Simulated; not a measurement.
BGeH6NO, SMILES NB[O][GeH3], a rigid scan of one bond length

Run with an electronic-structure code through its Python package.

Script `scan.py`:
```python
# -*- coding: utf-8 -*-
'''Potential curve of BGeH6NO along one bond.'''

import logging
import sys
import warnings

import dft
import numpy as np

logging.basicConfig(stream=sys.stdout, format='%(name)s: %(message)s')
logger = logging.getLogger('calc')
logger.setLevel(logging.INFO)

warnings.simplefilter('ignore', dft.DeckWarning)

geometry_ang = [
    ('N', [1.5475, -1.0849, 0.2822]),
    ('B', [0.3477, -0.8038, -0.6128]),
    ('O', [-0.0067, 0.5703, -0.9685]),
    ('Ge', [-1.1992, 1.0835, 0.2665]),
    ('H', [1.9907, -0.1684, 0.5167]),
    ('H', [2.237, -1.6178, -0.2936]),
    ('H', [-0.2736, -1.7046, -1.0598]),
    ('H', [-2.4411, 0.1553, 0.2224]),
    ('H', [-1.6468, 2.5374, -0.0299]),
    ('H', [-0.5555, 1.0329, 1.6768]),
]
system = dft.Crystal.molecule()
for symbol, xyz in geometry_ang:
    system = system.atom(symbol, xyz)

symbols = [site.symbol for site in system.cartesian_sites]
start = np.array([site.position_ang for site in system.cartesian_sites])
axis = (start[9] - start[3]) / np.linalg.norm(start[9] - start[3])
moving = [9]
lengths, energies = [1.365, 1.427, 1.489, 1.551, 1.613, 1.675, 1.737, 1.83], []
for length in lengths:
    xyz = start.copy()
    xyz[moving] += (length - np.linalg.norm(start[9] - start[3])) * axis
    point = dft.Crystal.molecule()
    for symbol, place in zip(symbols, xyz):
        point = point.atom(symbol, place.tolist())
    job = point.calculation().basis(gaussian='def2-SVP').correlation('MP2')
    summary = job.run(threads=1, pin='off').report
    energies.append(summary['free_energy_ev'])
    logger.info(f'r = {length:6.3f} A  E = {energies[-1]:.5f} eV  <S^2> = {abs(summary["mean_field"]["state"]["spin_squared"]):.3f}')

# quartic fit about the minimum
fit = np.polynomial.Polynomial.fit(lengths, np.array(energies) - min(energies), 4).convert()
roots = [r.real for r in fit.deriv().roots() if abs(r.imag) < 1e-9 and fit.deriv(2)(r.real) > 0]
r_e = min(roots, key=lambda r: abs(r - lengths[int(np.argmin(energies))]))
logger.info(f'minimum of the fit at {r_e:.4f} A, force constant {fit.deriv(2)(r_e):.2f} eV/A^2')
```

`python scan.py` gives:
```text
calc: r =  1.365 A  E = -60768.62234 eV  <S^2> = 0.000
calc: r =  1.427 A  E = -60768.82490 eV  <S^2> = 0.000
calc: r =  1.489 A  E = -60768.91898 eV  <S^2> = 0.000
calc: r =  1.551 A  E = -60768.92954 eV  <S^2> = 0.000
calc: r =  1.613 A  E = -60768.87621 eV  <S^2> = 0.000
calc: r =  1.675 A  E = -60768.77446 eV  <S^2> = 0.000
calc: r =  1.737 A  E = -60768.63646 eV  <S^2> = 0.000
calc: r =  1.830 A  E = -60768.38197 eV  <S^2> = 0.000
calc: minimum of the fit at 1.5284 A, force constant 18.41 eV/A^2
```

What to keep in mind:
- Total energies depend on the basis set; only differences at equal settings carry meaning.
- The rest of the molecule is held rigid at a force-field or estimated start geometry, and the basis set is modest; single-reference methods fail as a bond breaks.
- The orbitals are restricted, so S² is zero by construction.
- S² is that of the Hartree-Fock reference.
- Run time: 13 s on 1 thread of Arm Neoverse V2, on a shared host, peak memory 0.26 GiB.
